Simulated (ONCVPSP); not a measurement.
# An ONCV potential for tantalum, from input to tests

Do these settings give a usable potential? It is generated, then checked for transferability, scattering, ghosts and hardness.

Program: ONCVPSP 4.0.1.1 (patched build). Reference atom: PBE, scalar-relativistic, spherical and spin-unpolarised. All values are calculated.

**1. Settings**

Typed settings, in words:

| Property | Result |
| --- | --- |
| element | tantalum (Ta, Z = 73) |
| type | optimised norm-conserving Vanderbilt (ONCV) |
| frozen core | [Kr] 4d10 |
| valence charge | 27 |
| reference configuration | 4f14 5s2 5p6 5d3 6s2 |
| partial waves | 5s+6s: rc 2.00 bohr, ncon 5, nbas 9, qcut 5 1/bohr, 3 projectors, debl 3.5 Ha; 5p: rc 1.90 bohr, ncon 3, nbas 7, qcut 7.8 1/bohr, 2 projectors, debl 1.7 Ha; 5d: rc 2.75 bohr, ncon 4, nbas 8, qcut 6.2 1/bohr, 1 projector; 4f: rc 1.10 bohr, ncon 4, nbas 8, qcut 16.4 1/bohr, 3 projectors, debl 2.2 Ha |
| local potential | polynomial inside 0.95 bohr (lpopt 3, dvloc0 2 Ha) |
| core correction | not asked for |

The outer shells as boxes (Hund's rule for the drawing; the calculation is spin-unpolarised):

```
[Kr] core
4d [↑↓][↑↓][↑↓][↑↓][↑↓]
4f [↑↓][↑↓][↑↓][↑↓][↑↓][↑↓][↑↓]
5s [↑↓]
5p [↑↓][↑↓][↑↓]
5d [↑ ][↑ ][↑ ][  ][  ]
6s [↑↓]
```

An earlier all-electron run gives the scale for the radii.

All-electron outer shells of the reference configuration (PBE, scalar-relativistic, ld1.x):

| shell | level (eV) | outermost node (bohr) | outermost maximum (bohr) |
| --- | --- | --- | --- |
| 4d | -222.19 | 0.22 | 0.46 |
| 5s | -73.00 | 0.54 | 0.98 |
| 5p | -39.40 | 0.58 | 1.13 |
| 4f | -24.70 | – | 0.44 |
| 6s | -5.44 | 1.32 | 2.78 |
| 5d | -3.59 | 0.65 | 1.58 |
| 6p | -1.39 | 1.60 | 3.89 |

**2. Generating the potential**

The input, Ta.dat:

```
# ATOM AND REFERENCE CONFIGURATION
# atsym  z   nc   nv     iexc    psfile
  Ta 73.00    9    5        4      upf
#
#   n    l    f
    1    0    2.00
    2    0    2.00
    2    1    6.00
    3    0    2.00
    3    1    6.00
    3    2   10.00
    4    0    2.00
    4    1    6.00
    4    2   10.00
    4    3   14.00
    5    0    2.00
    5    1    6.00
    5    2    3.00
    6    0    2.00
#
# PSEUDOPOTENTIAL AND OPTIMIZATION
# lmax
    3
#
#   l,   rc,      ep,       ncon, nbas, qcut
    0    2.00    0.00    5    9    5.00
    1    1.90    0.00    3    7    7.80
    2    2.75    0.00    4    8    6.20
    3    1.10    0.00    4    8   16.40
#
# LOCAL POTENTIAL
# lloc, lpopt,  rc(5),   dvloc0
    4    3    0.95    2.00
#
# VANDERBILT-KLEINMAN-BYLANDER PROJECTORs
# l, nproj, debl
    0    3    3.50
    1    2    1.70
    2    1    2.10
    3    3    2.20
#
# MODEL CORE CHARGE
# icmod, fcfact, rcfact
    0    0.00    0.00
#
# LOG DERIVATIVE ANALYSIS
# epsh1, epsh2, depsh
   -4.00    5.00    0.02
#
# OUTPUT GRID
# rlmax, drl
    6.00    0.01
#
# TEST CONFIGURATIONS
# ncnf
    4
# nvcnf
#   n    l    f
    5
    4    3   14.00
    5    0    2.00
    5    1    6.00
    5    2    3.00
    6    0    1.00
#
    5
    4    3   14.00
    5    0    2.00
    5    1    6.00
    5    2    3.00
    6    0    0.00
#
    5
    4    3   14.00
    5    0    2.00
    5    1    6.00
    5    2    2.00
    6    0    0.00
#
    6
    4    3   14.00
    5    0    2.00
    5    1    6.00
    5    2    2.00
    6    0    2.00
    6    1    1.00
#
```

Launch:

```sh
oncvpsp.x < Ta.dat > Ta.out
```

Output in Ta.out (without the consistency checks and plot data):

```text
ONCVPSP  (Optimized Norm-Conservinng Vanderbilt PSeudopotential)
scalar-relativistic version 4.0.1.1, modified

#   n    l    f        energy (Ha)
    1    0    2.00    -2.4758805E+03
    2    0    2.00    -4.2537754E+02
    2    1    6.00    -3.7273829E+02
    3    0    2.00    -9.7446992E+01
    3    1    6.00    -8.1793170E+01
    3    2   10.00    -6.3540421E+01
    4    0    2.00    -1.9867990E+01
    4    1    6.00    -1.4734028E+01
    4    2   10.00    -8.1654646E+00
    4    3   14.00    -9.0786717E-01
    5    0    2.00    -2.6828014E+00
    5    1    6.00    -1.4478904E+00
    5    2    3.00    -1.3196212E-01
    6    0    2.00    -2.0000968E-01

Reference configufation results
  iterations    31
  all-electron total energy (Ha)   -1.56045591D+04

Begin loop to  construct optimized pseudo wave functions
and semi-local pseudopoentials for all angular momenta

   Wellstate for l =  0  n =  8
     eigenvalue =   3.3000
     asymptotic potential =   3.8000
     half-point radius =  3.5633

Calculating optimized projector #   1

 for l=   0

    Fraction of norm inside rc  0.980265
    Optimizing pswf for qcut=   5.00 a_B^-1,  ecut=  12.48 Ha
    Residual kinetic energy error=  4.39D-04 Ha

    Energy error per electron        Cutoff
         Ha          eV             Ha
         0.01000     0.27211        4.46
         0.00100     0.02721       10.86
         0.00010     0.00272       45.57
         0.00001     0.00027       58.04

Calculating optimized projector #   2

 for l=   0

    Fraction of norm inside rc  0.102604
    Optimizing pswf for qcut=   5.00 a_B^-1,  ecut=  12.48 Ha
    Residual kinetic energy error=  4.28D-04 Ha

    Energy error per electron        Cutoff
         Ha          eV             Ha
         0.01000     0.27211        3.87
         0.00100     0.02721       10.73
         0.00010     0.00272       24.02
         0.00001     0.00027       65.14

Calculating optimized projector #   3

 for l=   0

    Fraction of norm inside rc  0.126796
    Optimizing pswf for qcut=   5.00 a_B^-1,  ecut=  12.48 Ha
    Residual kinetic energy error=  5.45D-03 Ha

    Energy error per electron        Cutoff
         Ha          eV             Ha
         0.01000     0.27211       11.31
         0.00100     0.02721       22.18
         0.00010     0.00272       49.42
         0.00001     0.00027       82.67

   Wellstate for l =  1  n =  6
     eigenvalue =   0.2521
     asymptotic potential =   0.7521
     half-point radius =  3.6094

Calculating optimized projector #   1

 for l=   1

    Fraction of norm inside rc  0.903463
    Optimizing pswf for qcut=   7.81 a_B^-1,  ecut=  30.48 Ha
    Residual kinetic energy error=  1.28D-07 Ha

    Energy error per electron        Cutoff
         Ha          eV             Ha
         0.01000     0.27211        8.02
         0.00100     0.02721       13.47
         0.00010     0.00272       20.81
         0.00001     0.00027       24.65

Calculating optimized projector #   2

 for l=   1

    Fraction of norm inside rc  0.100014
    Optimizing pswf for qcut=   7.81 a_B^-1,  ecut=  30.48 Ha
    Residual kinetic energy error=  1.06D-07 Ha

    Energy error per electron        Cutoff
         Ha          eV             Ha
         0.01000     0.27211        7.10
         0.00100     0.02721       10.87
         0.00010     0.00272       20.64
         0.00001     0.00027       24.82

Calculating optimized projector #   1

 for l=   2

    Fraction of norm inside rc  0.742851
    Optimizing pswf for qcut=   6.20 a_B^-1,  ecut=  19.20 Ha
    Residual kinetic energy error=  1.88D-08 Ha

    Energy error per electron        Cutoff
         Ha          eV             Ha
         0.01000     0.27211        8.68
         0.00100     0.02721       11.38
         0.00010     0.00272       13.65
         0.00001     0.00027       15.52

   Wellstate for l =  3  n =  5
     eigenvalue =   1.2921
     asymptotic potential =   1.7921
     half-point radius =  2.8657

   Wellstate for l =  3  n =  6
     eigenvalue =   3.4921
     asymptotic potential =   3.9921
     half-point radius =  2.6816

Calculating optimized projector #   1

 for l=   3

    Fraction of norm inside rc  0.909524
    Optimizing pswf for qcut=  16.39 a_B^-1,  ecut= 134.31 Ha
    Residual kinetic energy error=  6.33D-06 Ha

    Energy error per electron        Cutoff
         Ha          eV             Ha
         0.01000     0.27211      101.51
         0.00100     0.02721      114.39
         0.00010     0.00272      123.47
         0.00001     0.00027      133.11

Calculating optimized projector #   2

 for l=   3

    Fraction of norm inside rc  0.044445
    Optimizing pswf for qcut=  16.39 a_B^-1,  ecut= 134.31 Ha
    Residual kinetic energy error=  4.42D-06 Ha

    Energy error per electron        Cutoff
         Ha          eV             Ha
         0.01000     0.27211       90.70
         0.00100     0.02721      107.59
         0.00010     0.00272      120.47
         0.00001     0.00027      130.84

Calculating optimized projector #   3

 for l=   3

    Fraction of norm inside rc  0.068384
    Optimizing pswf for qcut=  16.39 a_B^-1,  ecut= 134.31 Ha
    Residual kinetic energy error=  2.47D-05 Ha

    Energy error per electron        Cutoff
         Ha          eV             Ha
         0.01000     0.27211       99.10
         0.00100     0.02721      115.81
         0.00010     0.00272      127.88
         0.00001     0.00027      144.29

Construct Vanderbilt / Kleinmman-Bylander projectors

B matrix Hermiticity error, ll=   0
   1   2    3.0306E-04
   1   3    8.5736E-04
   2   3   -2.0173E-04

  Orthonormal projector coefficients  1.7006E+01  5.7875E+00  1.2571E+00

B matrix Hermiticity error, ll=   1
   1   2    2.2576E-04

  Orthonormal projector coefficients  9.5793E+00  1.1952E+00

B matrix Hermiticity error, ll=   3
   1   2    5.4976E-04
   1   3   -1.1127E-03
   2   3    1.7158E-04

  Orthonormal projector coefficients -3.8216E+01 -1.9080E+01 -4.4373E+00

Pseudoatom total energy -325.035980

Diagnostic tests using Vanderbilt-Kleinman-Bylander pseudopotentials
  1 or more projectors used as specified by nproj input data

   l    rcore       rmatch      e in        delta e   norm test  slope test

   0   2.0035426   2.0643745  -2.6828014   0.0000019   1.0002141   1.0001964
   0   2.0035426   2.0643745  -0.2000097   0.0000015   1.0000284   1.0000232
   0   2.0035426   2.0643745   3.2999903   0.0000026   1.0003874   1.0003874

   1   1.9099181   1.9679073  -1.4478904  -0.0000007   1.0001401   1.0001444
   1   1.9099181   1.9679073   0.2521096   0.0000222   1.0002782   1.0002782

   2   2.7510061   2.8345326  -0.1319621  -0.0000003   0.9999995   1.0000029

   3   1.1015406   1.1349858  -0.9078672  -0.0000115   1.0004949   1.0005095
   3   1.1015406   1.1349858   1.2921328   0.0000725   1.0007080   1.0007080
   3   1.1015406   1.1349858   3.4921328   0.0002576   1.0006312   1.0006312

 Testing for bound ghosts
   n   l    E NL Schr. Eq   E Basis Diag.   E Cutoff

   1   0       -2.682799       -2.682798    112.22
   2   0       -0.200008       -0.179245    112.22

   2   1       -1.447891       -1.447880     61.37

   3   2       -0.131962       -0.131429     34.14

   4   3       -0.907879       -0.907379    407.46

 Testing for highly-localized positive-energy ghosts
       l    <radius>/rc     E Basis Diag.   E Cutoff

       0        0.277363        7.385298    112.22  WARNING - GHOST(+)

Test configuration 0

   n   l     f        eae           eps        diff
   1   0  2.0000-2475.88045401
   2   0  2.0000 -425.37754144
   2   1  6.0000 -372.73829328
   3   0  2.0000  -97.44699169
   3   1  6.0000  -81.79317025
   3   2 10.0000  -63.54042099
   4   0  2.0000  -19.86799041
   4   1  6.0000  -14.73402809
   4   2 10.0000   -8.16546463
   4   3 14.0000   -0.90786717   -0.90787862   -1.15D-05
   5   0  2.0000   -2.68280139   -2.68279950    1.90D-06
   5   1  6.0000   -1.44789044   -1.44789111   -6.63D-07
   5   2  3.0000   -0.13196212   -0.13196241   -2.91D-07
   6   0  2.0000   -0.20000968   -0.20000817    1.52D-06

    Total energies and differences
      AE_ref= -1.56045591D+04  AE_tst= -1.56045591D+04  dif=  0.00D+00
      PS_ref= -3.25035980D+02  PS_tst= -3.25035980D+02  dif= -2.04D-09
      PSP excitation error=  2.04D-09

Test configuration 1

   n   l     f        eae           eps        diff
   1   0  2.0000-2476.14704793
   2   0  2.0000 -425.64233993
   2   1  6.0000 -373.00315223
   3   0  2.0000  -97.71189400
   3   1  6.0000  -82.05807631
   3   2 10.0000  -63.80521892
   4   0  2.0000  -20.13295369
   4   1  6.0000  -14.99895064
   4   2 10.0000   -8.43025950
   4   3 14.0000   -1.17255225   -1.17517089   -2.62D-03
   5   0  2.0000   -2.94752401   -2.94885001   -1.33D-03
   5   1  6.0000   -1.71333955   -1.71361468   -2.75D-04
   5   2  3.0000   -0.38537274   -0.38535829    1.45D-05
   6   0  1.0000   -0.42703163   -0.42715202   -1.20D-04

    Total energies and differences
      AE_ref= -1.56045591D+04  AE_tst= -1.56042480D+04  dif=  3.11D-01
      PS_ref= -3.25035980D+02  PS_tst= -3.24724636D+02  dif=  3.11D-01
      PSP excitation error= -1.59D-04

Test configuration 2

   n   l     f        eae           eps        diff
   1   0  2.0000-2476.45735862
   2   0  2.0000 -425.95023915
   2   1  6.0000 -373.31114770
   3   0  2.0000  -98.01950689
   3   1  6.0000  -82.36569763
   3   2 10.0000  -64.11275572
   4   0  2.0000  -20.44065925
   4   1  6.0000  -15.30663254
   4   2 10.0000   -8.73780818
   4   3 14.0000   -1.47981005   -1.48597395   -6.16D-03
   5   0  2.0000   -3.25430359   -3.25742823   -3.12D-03
   5   1  6.0000   -2.01955083   -2.02028580   -7.35D-04
   5   2  3.0000   -0.67295661   -0.67298147   -2.49D-05

    Total energies and differences
      AE_ref= -1.56045591D+04  AE_tst= -1.56036977D+04  dif=  8.61D-01
      PS_ref= -3.25035980D+02  PS_tst= -3.24173965D+02  dif=  8.62D-01
      PSP excitation error= -6.05D-04

Test configuration 3

   n   l     f        eae           eps        diff
   1   0  2.0000-2476.92228184
   2   0  2.0000 -426.41691841
   2   1  6.0000 -373.77788362
   3   0  2.0000  -98.48297828
   3   1  6.0000  -82.82919025
   3   2 10.0000  -64.57679524
   4   0  2.0000  -20.90400410
   4   1  6.0000  -15.77021391
   4   2 10.0000   -9.20174220
   4   3 14.0000   -1.94273879   -1.94517504   -2.44D-03
   5   0  2.0000   -3.71296860   -3.71369251   -7.24D-04
   5   1  6.0000   -2.46752063   -2.46743563    8.50D-05
   5   2  2.0000   -1.07045410   -1.06977389    6.80D-04

    Total energies and differences
      AE_ref= -1.56045591D+04  AE_tst= -1.56028303D+04  dif=  1.73D+00
      PS_ref= -3.25035980D+02  PS_tst= -3.23306661D+02  dif=  1.73D+00
      PSP excitation error= -4.88D-04

Test configuration 4

   n   l     f        eae           eps        diff
   1   0  2.0000-2476.01520464
   2   0  2.0000 -425.51541579
   2   1  6.0000 -372.87605602
   3   0  2.0000  -97.58357377
   3   1  6.0000  -81.92974949
   3   2 10.0000  -63.67736385
   4   0  2.0000  -20.00470450
   4   1  6.0000  -14.87091612
   4   2 10.0000   -8.30269162
   4   3 14.0000   -1.04488195   -1.04112840    3.75D-03
   5   0  2.0000   -2.81861024   -2.81622256    2.39D-03
   5   1  6.0000   -1.57719725   -1.57654808    6.49D-04
   5   2  2.0000   -0.22636787   -0.22617751    1.90D-04
   6   0  2.0000   -0.25779321   -0.25771099    8.22D-05
   6   1  1.0000   -0.08626110   -0.08629413   -3.30D-05

    Total energies and differences
      AE_ref= -1.56045591D+04  AE_tst= -1.56044494D+04  dif=  1.10D-01
      PS_ref= -3.25035980D+02  PS_tst= -3.24926429D+02  dif=  1.10D-01
      PSP excitation error=  1.83D-04
```

Run time: 5.7 s. Hardware: 1 thread of AMD EPYC 9R45, shared host.

Partial waves on a coarse radial grid (AE all-electron, PS pseudo):

| r (bohr) | 5p AE | 5p PS |
| --- | --- | --- |
| 0.138 | 0.3407 | 0.0355 |
| 0.275 | -0.2363 | 0.1361 |
| 0.413 | -0.5073 | 0.2890 |
| 0.550 | -0.1267 | 0.4697 |
| 0.688 | 0.3765 | 0.6536 |
| 0.825 | 0.7474 | 0.8102 |
| 0.963 | 0.9517 | 0.9198 |
| 1.100 | 1.0191 | 0.9690 |
| 1.238 | 0.9960 | 0.9594 |
| 1.375 | 0.9208 | 0.9022 |
| 1.513 | 0.8199 | 0.8133 |
| 1.650 | 0.7122 | 0.7108 |
| 1.788 | 0.6068 | 0.6066 |
| 1.925 | 0.5107 | 0.5106 |
| 2.062 | 0.4256 | 0.4255 |
| 2.200 | 0.3514 | 0.3514 |
| 2.338 | 0.2885 | 0.2884 |
| 2.475 | 0.2360 | 0.2360 |
| 2.613 | 0.1921 | 0.1921 |
| 2.750 | 0.1561 | 0.1561 |
| 2.888 | 0.1263 | 0.1263 |
| 3.025 | 0.1022 | 0.1021 |
| 3.162 | 0.0825 | 0.0824 |
| 3.300 | 0.0663 | 0.0663 |
| 3.438 | 0.0533 | 0.0533 |
| 3.575 | 0.0428 | 0.0428 |

**3. Transferability, from the output's test configurations**

Excitation and ionisation energies from 4f14 5s2 5p6 5d3 6s2, with the error of the potential.

```tsv
valence configuration	charge	ΔE all-electron (eV)	error AE − PS (meV)
4f14 5s2 5p6 5d3 6s1	+1	8.468	-4.3
4f14 5s2 5p6 5d3 6s0	+2	23.440	-16
4f14 5s2 5p6 5d2 6s0	+3	47.044	-13
4f14 5s2 5p6 5d2 6s2 6p1	0	2.986	+5.0
```

**4. Logarithmic derivatives**

Taken from the files of the generation run. The phase is arctan(r·R′/R) of the radial function R, unwrapped, with energies in Ha. A pole is an energy at which the radial function vanishes at the test radius. The pseudo phase is shifted by a multiple of π to meet the all-electron one at the reference energy. Levels narrower than the energy grid can be missing from the poles. The last column is the largest difference on the grid between −0.5 and +0.5 Ha.

| channel | radius (bohr) | reference (Ha) | poles AE | poles PS | window around the reference with phases within 0.05 rad (Ha) | largest difference near zero (rad) |
| --- | --- | --- | --- | --- | --- | --- |
| s | 2.03 | -0.20 | -2.53, 3.67 | -2.53, 3.67 | the whole range | 0.000 |
| p | 1.93 | -1.45 | -0.98 | -0.98 | the whole range | 0.000 |
| d | 2.78 | -0.13 | 0.14, 2.96 | 0.15, 3.00 | below 1.1 | 0.001 |
| f | 1.11 | -0.91 | -0.21 | -0.21 | the whole range | 0.000 |

Phases (rad) along the scan:

```
E (Ha)    d AE    d PS    f AE    f PS
 -3.98   1.423   1.423   1.100   1.100
 -3.50   1.412   1.412   1.038   1.038
 -3.02   1.397   1.397   0.944   0.944
 -2.54   1.378   1.378   0.781   0.781
 -2.06   1.350   1.350   0.442   0.442
 -1.58   1.307   1.307  -0.297  -0.297
 -1.10   1.224   1.224  -1.054  -1.054
 -0.62   0.956   0.956  -1.412  -1.412
 -0.14  -1.120  -1.120  -1.592  -1.592
  0.34  -1.708  -1.707  -1.706  -1.706
  0.82  -2.129  -2.116  -1.795  -1.795
  1.30  -3.841  -3.797  -1.876  -1.876
  1.78  -4.455  -4.444  -1.960  -1.960
  2.26  -4.606  -4.600  -2.055  -2.055
  2.74  -4.684  -4.679  -2.173  -2.173
  3.22  -4.744  -4.740  -2.329  -2.328
  3.70  -4.809  -4.806  -2.543  -2.543
  4.18  -4.920  -4.928  -2.837  -2.837
  4.66  -5.347  -5.590  -3.195  -3.195
```

**5. Plane-wave cutoff and ghosts**

From the same output: the cutoffs (Ha) at which the residual kinetic energy of the hardest occupied pseudo-wave falls to 1 and 0.1 mHa per electron are 114 Ha and 123 Ha.

The program's own ghost test: no bound ghost flagged; GHOST(+) flagged for s at 201.0 eV.

Cutoff (Ha) at which the first wave of each channel reaches a given error (Ha per electron):

| error | s | p | d | f |
| --- | --- | --- | --- | --- |
| 1.0e-02 | 4.5 | 8.0 | 8.7 | 101.5 |
| 3.2e-03 | 8.3 | 9.3 | 10.1 | 108.1 |
| 1.0e-03 | 10.9 | 13.5 | 11.4 | 114.4 |
| 3.2e-04 | 15.6 | 18.2 | 12.7 | 119.2 |
| 1.0e-04 | 45.6 | 20.8 | 13.7 | 123.5 |
| 3.2e-05 | 53.6 | 22.8 | 14.7 | 127.7 |
| 1.0e-05 | 58.0 | 24.6 | 15.5 | 133.1 |

**6. Summary of results**

| quantity | value |
| --- | --- |
| cutoffs for 1 and 0.1 mHa per electron, occupied waves | 114 Ha and 123 Ha |
| bound ghosts | none found |
| GHOST(+) flags | s at 201 eV |
| largest test error (AE − PS) | -16 meV, for 4f14 5s2 5p6 5d3 6s0 |
| largest phase difference near zero energy, channels read | 0.001 rad |

**Reading.** By total energies transferability is good: the largest error is 16 meV on 23.4 eV, for 4f14 5s2 5p6 5d3 6s0. The potential is very hard: the looser tolerance needs 114 Ha. At the looser tolerance the 4f wave is the slowest; 5p needs 13 Ha. It is free of bound ghosts as far as tested. Near zero energy the phases of the channels with partial waves agree within 0.001 rad. The program also flags highly localised states, GHOST(+) (s). All of this concerns the isolated atom, not yet a solid.
